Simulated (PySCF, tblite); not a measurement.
# C6H11BF2S: geometry, infrared bands and NMR shifts

Aim: predict the infrared bands and NMR shifts of C6H11BF2S (`CCCS/C(C)=C\B(F)F`).

Programs: tblite 0.8.0 and PySCF 2.14.0, with density-fitted response routines of our own. Each step states its level of theory. These are calculated values for one molecule in the gas phase, unless marked as measured. Atoms are numbered from 0 throughout.

**1. The molecule as given**

21 atoms, charge 0, multiplicity 1; geometry from: force field or distance geometry start.

Bonds of the start (Å): C0–C1 1.51, C1–C2 1.52, C2–S3 1.80, S3–C4 1.78, C4–C5 1.50, C4–C6 1.32, C6–B7 1.57, B7–F8 1.44, B7–F9 1.46, C0–H10 1.10, C0–H11 1.10, C0–H12 1.12, C1–H13 1.11, C1–H14 1.10, C2–H15 1.14, C2–H16 1.12, C5–H17 1.11, C5–H18 1.09, C5–H19 1.10, C6–H20 1.10.

**2. Geometry optimisation with GFN2-xTB**

The job: settings as JSON, then the geometry in Å.

```
{"job": {"kind": "relax", "xc": "GFN2-xTB", "basis": "xTB"}, "charge": 0, "multiplicity": 1}
C      3.363400     0.424600    -0.204400
C      2.270500    -0.569100    -0.521700
C      0.958500     0.033100    -0.048700
S     -0.329600    -1.169600    -0.438800
C     -1.946200    -0.607000     0.059900
C     -3.103000    -1.526900    -0.212200
C     -2.202200     0.559900     0.614500
B     -1.123900     1.638900     0.967100
F     -1.068800     2.810200     0.132000
F     -0.756900     1.810100     2.371600
H      4.319700    -0.107100    -0.073400
H      3.448000     1.214800    -0.970800
H      3.123900     0.925100     0.765600
H      2.382500    -1.529800     0.026300
H      2.200400    -0.747400    -1.607300
H      0.960500     0.191500     1.075600
H      0.790700     1.002200    -0.577700
H     -3.289700    -1.438500    -1.302800
H     -2.768300    -2.529900     0.061400
H     -3.999300    -1.170100     0.319700
H     -3.239000     0.802000     0.873200
```

Started as:

```
> OMP_NUM_THREADS=1 python probes_run.py task.json out
```

One launch serves the whole session: the jobs run in the order shown.

Output:

```text
step      E/eV     max force
  0    -882.59056    3.435
  1    -883.11585    2.307
  2    -883.31861    3.139
  3    -883.46109    0.679
  4    -883.50233    0.465
  5    -883.54482    0.582
  6    -883.55946    0.505
  7    -883.58371    0.332
  8    -883.59396    0.336
  9    -883.60140    0.196
 10    -883.60643    0.183
 11    -883.61154    0.181
 12    -883.61572    0.173
 13    -883.61953    0.162
 14    -883.62325    0.230
 15    -883.62687    0.207
 16    -883.62960    0.099
 17    -883.63128    0.075
 18    -883.63239    0.087
 19    -883.63350    0.116
 20    -883.63499    0.101
 21    -883.63694    0.124
 22    -883.63917    0.112
 23    -883.64153    0.142
 24    -883.64409    0.159
 25    -883.64667    0.135
 26    -883.64876    0.124
 27    -883.65034    0.090
 28    -883.65180    0.104
 29    -883.65333    0.094
 30    -883.65486    0.084
 31    -883.65618    0.079
 32    -883.65735    0.080
 33    -883.65859    0.082
 34    -883.65994    0.088
 35    -883.66137    0.093
 36    -883.66289    0.088
 37    -883.66460    0.121
 38    -883.66630    0.101
 39    -883.66750    0.069
 40    -883.66797    0.056
 41    -883.66820    0.076
 42    -883.66855    0.052
 43    -883.66896    0.049
 44    -883.66936    0.047
 45    -883.66978    0.048
 46    -883.67029    0.053
 47    -883.67112    0.058
 48    -883.67249    0.068
 49    -883.67436    0.105
 50    -883.67634    0.116
 51    -883.67854    0.098
 52    -883.68115    0.115
 53    -883.68469    0.133
 54    -883.68824    0.190
 55    -883.69002    0.254
 56    -883.69526    0.174
 57    -883.69922    0.113
 58    -883.70354    0.170
 59    -883.70796    0.171
 60    -883.71092    0.119
 61    -883.71268    0.162
 62    -883.71457    0.082
 63    -883.71692    0.144
 64    -883.71900    0.185
 65    -883.72106    0.167
 66    -883.72415    0.127
 67    -883.72805    0.136
 68    -883.73180    0.163
 69    -883.73440    0.145
 70    -883.73784    0.200
 71    -883.74114    0.112
 72    -883.74444    0.080
 73    -883.74526    0.087
 74    -883.74676    0.079
 75    -883.74764    0.075
 76    -883.74873    0.086
 77    -883.74978    0.113
 78    -883.75109    0.109
 79    -883.75257    0.120
 80    -883.75409    0.096
 81    -883.75573    0.148
 82    -883.75749    0.125
 83    -883.75987    0.104
 84    -883.76130    0.090
 85    -883.76345    0.113
 86    -883.76514    0.107
 87    -883.76673    0.081
 88    -883.76798    0.068
 89    -883.76908    0.067
 90    -883.77005    0.079
 91    -883.77105    0.087
 92    -883.77214    0.065
 93    -883.77323    0.123
 94    -883.77436    0.105
 95    -883.77561    0.096
 96    -883.77731    0.075
 97    -883.77844    0.083
 98    -883.78010    0.081
 99    -883.78155    0.070
100    -883.78309    0.091
101    -883.78469    0.077
102    -883.78610    0.077
103    -883.78716    0.096
104    -883.78803    0.081
105    -883.78875    0.070
106    -883.78934    0.049
107    -883.78986    0.046
108    -883.79029    0.048
109    -883.79077    0.045
110    -883.79122    0.038
111    -883.79168    0.046
112    -883.79214    0.048
113    -883.79259    0.043
114    -883.79299    0.039
115    -883.79336    0.042
116    -883.79372    0.043
117    -883.79405    0.040
118    -883.79431    0.035
119    -883.79451    0.027
120    -883.79470    0.030
121    -883.79490    0.034
122    -883.79511    0.039
123    -883.79533    0.040
124    -883.79554    0.036
125    -883.79578    0.037
126    -883.79603    0.034
127    -883.79627    0.032
128    -883.79649    0.031
129    -883.79669    0.031
130    -883.79689    0.038
131    -883.79710    0.037
132    -883.79732    0.031
133    -883.79754    0.033
134    -883.79773    0.029
135    -883.79788    0.024
136    -883.79800    0.021
137    -883.79813    0.030
138    -883.79826    0.033
139    -883.79843    0.036
140    -883.79860    0.039
141    -883.79881    0.036
142    -883.79908    0.038
143    -883.79951    0.058
144    -883.80017    0.078
145    -883.80107    0.083
146    -883.80201    0.068
147    -883.80276    0.052
148    -883.80318    0.052
149    -883.80353    0.034
150    -883.80370    0.026
151    -883.80380    0.020
152    -883.80385    0.012
153    -883.80389    0.015
154    -883.80391    0.016
155    -883.80394    0.012
156    -883.80396    0.011
157    -883.80399    0.012
158    -883.80401    0.012
159    -883.80404    0.011
160    -883.80406    0.012
161    -883.80409    0.013
162    -883.80413    0.015
163    -883.80416    0.014
164    -883.80419    0.014
165    -883.80423    0.013
166    -883.80427    0.013
167    -883.80432    0.015
168    -883.80436    0.014
169    -883.80440    0.013
170    -883.80444    0.012
171    -883.80447    0.009
```

Relaxation path: (not every step is listed)

| step | energy from step 0 (eV) | largest force (eV/Å) |
| --- | --- | --- |
| 0 | 0.0000 | 3.4347 |
| 1 | -0.5253 | 2.3066 |
| 2 | -0.7281 | 3.1386 |
| 3 | -0.8705 | 0.6794 |
| 4 | -0.9118 | 0.4651 |
| 5 | -0.9543 | 0.5815 |
| 6 | -0.9689 | 0.5047 |
| 7 | -0.9932 | 0.3324 |
| 8 | -1.0034 | 0.3363 |
| 23 | -1.0510 | 0.1416 |
| 38 | -1.0757 | 0.1014 |
| 53 | -1.0941 | 0.1334 |
| 68 | -1.1412 | 0.1625 |
| 83 | -1.1693 | 0.1037 |
| 98 | -1.1895 | 0.0805 |
| 113 | -1.2020 | 0.0433 |
| 128 | -1.2059 | 0.0315 |
| 143 | -1.2090 | 0.0576 |
| 158 | -1.2134 | 0.0117 |
| 166 | -1.2137 | 0.0129 |
| 167 | -1.2138 | 0.0153 |
| 168 | -1.2138 | 0.0136 |
| 169 | -1.2138 | 0.0134 |
| 170 | -1.2139 | 0.0117 |
| 171 | -1.2139 | 0.0088 |

Distances of close pairs at the start and the end, largest changes first:

| bond | before (Å) | after (Å) | change (Å) |
| --- | --- | --- | --- |
| B7–F9 | 1.462 | 1.329 | -0.133 |
| B7–F8 | 1.440 | 1.329 | -0.111 |
| C2–H15 | 1.135 | 1.090 | -0.045 |
| C6–B7 | 1.566 | 1.528 | -0.038 |
| S3–C4 | 1.783 | 1.749 | -0.033 |
| C4–C6 | 1.317 | 1.349 | +0.032 |
| C0–H12 | 1.117 | 1.088 | -0.030 |
| C2–H16 | 1.117 | 1.089 | -0.028 |

The final coordinates are the input of the step that follows.

**3. Infrared spectrum with GFN2-xTB**

The job: settings as JSON, then the geometry in Å.

```
{"job": {"kind": "ir", "xc": "GFN2-xTB", "basis": "xTB"}, "charge": 0, "multiplicity": 1}
C      3.340200     0.183949    -0.037613
C      2.133764    -0.551565    -0.609133
C      0.862929     0.259707    -0.406912
S     -0.551630    -0.645652    -1.124977
C     -1.890739    -0.447381    -0.016908
C     -2.856356    -1.584252    -0.149937
C     -2.061622     0.537336     0.888670
B     -1.384820     1.892848     1.086003
F     -0.706132     2.579808     0.173514
F     -1.548023     2.570120     2.217451
H      4.243704    -0.402392    -0.184090
H      3.469317     1.145562    -0.528731
H      3.211352     0.358752     1.028223
H      2.025555    -1.522335    -0.120335
H      2.281029    -0.730780    -1.676294
H      0.647153     0.402063     0.652358
H      0.936777     1.230181    -0.894957
H     -2.938505    -1.882652    -1.192782
H     -2.489664    -2.444584     0.409861
H     -3.837259    -1.311326     0.229607
H     -2.895949     0.379538     1.565917
```

Output:

```text
mode    cm-1     km/mol
  1      35.3      1.57
  2      41.6      1.27
  3      78.5      0.05
  4      89.8      0.21
  5      91.1      0.38
  6     125.4      0.65
  7     141.7      2.62
  8     168.5      2.19
  9     230.7      0.29
 10     244.2      2.04
 11     271.7      1.73
 12     320.9      0.87
 13     351.0      6.92
 14     412.5      4.96
 15     453.3     12.72
 16     513.7     55.81
 17     549.9     22.13
 18     655.2     11.51
 19     756.5      1.94
 20     785.9      5.79
 21     812.7      5.07
 22     816.7     81.26
 23     876.2      1.77
 24     946.3      6.34
 25    1012.1      5.85
 26    1019.0     26.09
 27    1041.2      1.58
 28    1085.7      1.34
 29    1096.0     26.68
 30    1119.5      8.59
 31    1205.4    457.61
 32    1216.4      1.00
 33    1229.3     17.33
 34    1259.6    243.61
 35    1267.0      2.70
 36    1314.0    234.19
 37    1334.5      2.79
 38    1392.2     17.52
 39    1414.8      2.09
 40    1451.3      1.45
 41    1458.5      9.00
 42    1464.2     23.84
 43    1492.9      0.32
 44    1498.5      4.85
 45    1502.1      2.45
 46    1601.3    377.93
 47    2971.9      5.92
 48    2981.2     18.56
 49    2990.4     21.27
 50    3002.4      7.98
 51    3005.9      7.44
 52    3021.3     16.19
 53    3035.8     39.45
 54    3037.8      8.27
 55    3040.5     32.58
 56    3045.2     30.81
 57    3045.9     19.43
```

Which atoms move in the most intense modes:

| cm⁻¹ | km/mol | atoms |
| --- | --- | --- |
| 514 | 55.8 | B7 56 %, C6 14 % |
| 817 | 81.3 | H20 54 %, C6 22 % |
| 1205 | 457.6 | B7 54 %, F9 17 % |
| 1260 | 243.6 | B7 56 %, H20 24 %, F8 13 % |
| 1314 | 234.2 | H20 34 %, B7 28 %, C4 16 %, C6 13 % |
| 1601 | 377.9 | C4 48 %, C6 47 % |
| 3036 | 39.5 | H12 77 %, H11 12 % |
| 3040 | 32.6 | H11 68 %, H10 14 % |

**4. NMR shieldings: PBE0/pcSseg-1**

The job, as its differences from that of step 3:

```diff
@@ -1,2 +1,2 @@
-{"job": {"kind": "ir", "xc": "GFN2-xTB", "basis": "xTB"}, "charge": 0, "multiplicity": 1}
+{"job": {"kind": "nmr", "xc": "PBE0", "basis": "pcSseg-1"}, "charge": 0, "multiplicity": 1}
 C      3.340200     0.183949    -0.037613
```

With the program's defaults for keys left out, this is: GIAO PBE0/pcSseg-1 NMR shielding, non-relativistic, gas phase.

Output:

```text
coarse grid: 18224 points
cycle   1  E = -857.2256649930  dE =  1.099e+00  |g| = 7.141e-01  |ddm| = 4.097e+00
cycle   2  E = -857.1722172762  dE =  5.345e-02  |g| = 9.453e-01  |ddm| = 1.054e+00
cycle   3  E = -857.3210400363  dE = -1.488e-01  |g| = 8.884e-02  |ddm| = 6.234e-01
cycle   4  E = -857.3226485656  dE = -1.609e-03  |g| = 4.322e-02  |ddm| = 1.370e-01
cycle   5  E = -857.3230851433  dE = -4.366e-04  |g| = 1.666e-02  |ddm| = 5.130e-02
cycle   6  E = -857.3231462878  dE = -6.114e-05  |g| = 2.283e-03  |ddm| = 1.401e-02
cycle   7  E = -857.3231472148  dE = -9.269e-07  |g| = 1.029e-03  |ddm| = 3.484e-03
final grid: 172504 points
cycle   8  E = -857.3930114602  dE = -6.548e-05  |g| = 1.131e-02  |ddm| = 3.551e-02
cycle   9  E = -857.3929895910  dE =  2.187e-05  |g| = 1.444e-02  |ddm| = 2.453e-02
cycle  10  E = -857.3930429036  dE = -5.331e-05  |g| = 1.205e-03  |ddm| = 1.603e-02
cycle  11  E = -857.3930432725  dE = -3.689e-07  |g| = 3.417e-04  |ddm| = 1.879e-03
cycle  12  E = -857.3930432972  dE = -2.477e-08  |g| = 1.227e-04  |ddm| = 3.768e-04
cycle  13  E = -857.3930433004  dE = -3.130e-09  |g| = 4.245e-05  |ddm| = 1.256e-04
cycle  14  E = -857.3930433008  dE = -4.038e-10  |g| = 1.153e-05  |ddm| = 4.564e-05
converged SCF energy = -857.3930433008

GIAO shielding tensors (ppm)
atom      isotropic    diamagn.    paramagn.     s11        s22        s33       span
  0 C      170.666     245.378     -74.712    159.639    164.154    188.206     28.568
  1 C      158.761     248.361     -89.600    141.212    160.445    174.626     33.414
  2 C      137.450     256.931    -119.481    108.407    139.904    164.040     55.632
  3 S      392.346    1061.077    -668.731    214.943    352.637    609.458    394.515
  4 C        0.950     262.587    -261.637   -124.227    -13.260    140.338    264.565
  5 C      155.952     245.474     -89.521    134.058    145.628    188.171     54.113
  6 C       76.821     257.066    -180.245    -13.384     87.479    156.368    169.752
  7 B       77.196     194.749    -117.552     58.291     83.260     90.038     31.746
  8 F      252.783     473.361    -220.578    110.916    272.980    374.453    263.537
  9 F      251.125     467.017    -215.892     97.373    295.727    360.275    262.902
 10 H       30.380      26.626       3.755     25.538     27.407     38.196     12.657
 11 H       30.668      28.827       1.841     26.384     28.933     36.687     10.303
 12 H       30.775      29.732       1.042     26.376     29.519     36.429     10.053
 13 H       30.166      32.355      -2.189     24.913     30.783     34.801      9.888
 14 H       30.161      31.520      -1.359     24.741     30.539     35.204     10.463
 15 H       29.716      37.684      -7.968     25.444     30.752     32.951      7.507
 16 H       28.223      35.169      -6.945     23.405     28.991     32.274      8.869
 17 H       29.672      28.766       0.905     24.948     29.537     34.530      9.581
 18 H       29.107      28.669       0.438     25.551     27.396     34.376      8.825
 19 H       29.616      27.993       1.623     25.017     28.259     35.571     10.554
 20 H       26.186      31.629      -5.443     23.317     25.223     30.018      6.700
```

Run time: 91 s. Hardware: 1 thread of Arm Neoverse N1, shared host; peak memory 1.1 GiB.

Shifts follow as δ = σ(reference) − σ, with reference shieldings (ppm) from runs at the same level and on the same kind of geometry: ¹H TMS 31.72, ¹³C TMS 186.9, ¹⁹F CFCl3 170.9, ¹¹B BF3·OEt2 100.1, ³³S CS2 504. The references are single molecules in the gas phase, so shifts against H2O, NH3, PH3, H3PO4 or CFCl3 are not on the usual liquid scales and can be off by tens of ppm. Atoms listed in one row are averaged.

| atoms | environment | σ (ppm) | δ (ppm) | δ scaled to CDCl3 |
| --- | --- | --- | --- | --- |
| C4 | fully substituted alkene carbon | 1.0 | 186.0 | 175.2 |
| C6 | alkene CH | 76.8 | 110.1 | 105.5 |
| C2 | sp3 CH2 bonded to S | 137.5 | 49.5 | 42.0 |
| C5 | allylic methyl carbon | 156.0 | 31.0 | 28.3 |
| C1 | sp3 CH2 | 158.8 | 28.2 | 25.6 |
| C0 | methyl carbon | 170.7 | 16.3 | 14.0 |
| H20 | hydrogen on an alkene CH | 26.19 | 5.53 | 5.32 |
| H15, H16 | hydrogen on an sp3 CH2 bonded to S | 28.97 | 2.75 | 2.70 |
| H17, H18, H19 | hydrogen on an allylic methyl carbon | 29.47 | 2.25 | 2.23 |
| H13, H14 | hydrogen on an sp3 CH2 | 30.16 | 1.55 | 1.57 |
| H10, H11, H12 | hydrogen on a methyl carbon | 30.61 | 1.11 | 1.15 |
| S3 | sulfide sulfur | 392 | 111 | – |
| B7 | boron bonded to C, 2 F | 77.2 | 22.9 | – |
| F8, F9 | fluorine bonded to B | 252.0 | -81.0 | – |

The scaled column applies a straight-line fit of computed shieldings to shifts measured in CDCl3, with any fitted terms for Cl, Br or S neighbours, and one for carbons that bear F (root-mean-square error 0.16 ppm for H, 1.9 ppm for C).

Charges from the same density, by scheme (e):

| atoms | Mulliken | IAO | Hirshfeld | ESP fit |
| --- | --- | --- | --- | --- |
| C0 | -0.27 | -0.42 | -0.11 | -0.41 |
| C1 | -0.25 | -0.25 | -0.07 | 0.09 |
| C2 | -0.39 | -0.32 | -0.07 | 0.12 |
| S3 | 0.13 | 0.16 | 0.06 | -0.34 |
| C4 | -0.41 | -0.03 | 0.02 | 0.47 |
| C5 | -0.15 | -0.43 | -0.12 | -0.67 |
| C6 | -0.31 | -0.42 | -0.18 | -0.75 |
| B7 | 0.76 | 0.68 | 0.28 | 0.82 |
| F8, F9 | -0.30 | -0.33 | -0.14 | -0.33 |

Mayer bond orders: C0–C1 1.06, C1–C2 1.01, C2–S3 0.98, S3–C4 1.14, C4–C5 1.05, C4–C6 1.69, C6–B7 1.03, B7–F8 1.07, B7–F9 1.10.

**5. Results**

```
                                                                 quantity                                     value
                                strongest single infrared mode (GFN2-xTB)                     1205 cm⁻¹, 458 km/mol
                                             zero-point energy (GFN2-xTB)                            102.1 kcal/mol
                                   ¹³C shifts against TMS (PBE0/pcSseg-1)  186.0, 110.1, 49.5, 31.0, 28.2, 16.3 ppm
   ¹H shifts against TMS (PBE0/pcSseg-1, means over atoms taken as alike)          5.53, 2.75, 2.25, 1.55, 1.11 ppm
                                   ³³S shifts against CS2 (PBE0/pcSseg-1)                                   111 ppm
                              ¹¹B shifts against BF3·OEt2 (PBE0/pcSseg-1)                                  22.9 ppm
¹⁹F shifts against CFCl3 (PBE0/pcSseg-1, means over atoms taken as alike)                                 -81.0 ppm
```

**Reading.** The optimisation took 171 steps and gained 1.214 eV; among the close pairs (by a distance rule), B7–F9 changed most, from 1.462 to 1.329 Å. No mode is imaginary among the 57: a minimum at this level. The strongest single mode, at 1205 cm⁻¹, moves mainly B7. GFN2-xTB is a fitted tight-binding method: band positions and strengths are rough. Its intensities can rank the bands wrongly. The most deshielded hydrogen is H20 (hydrogen on an alkene CH), at 5.53 ppm: a vinylic proton, deshielded by the sp2 carbon and the C=C anisotropy. At PBE0/pcSseg-1: The widest tensor belongs to S3: span 395 ppm, with a paramagnetic part of -669 ppm.
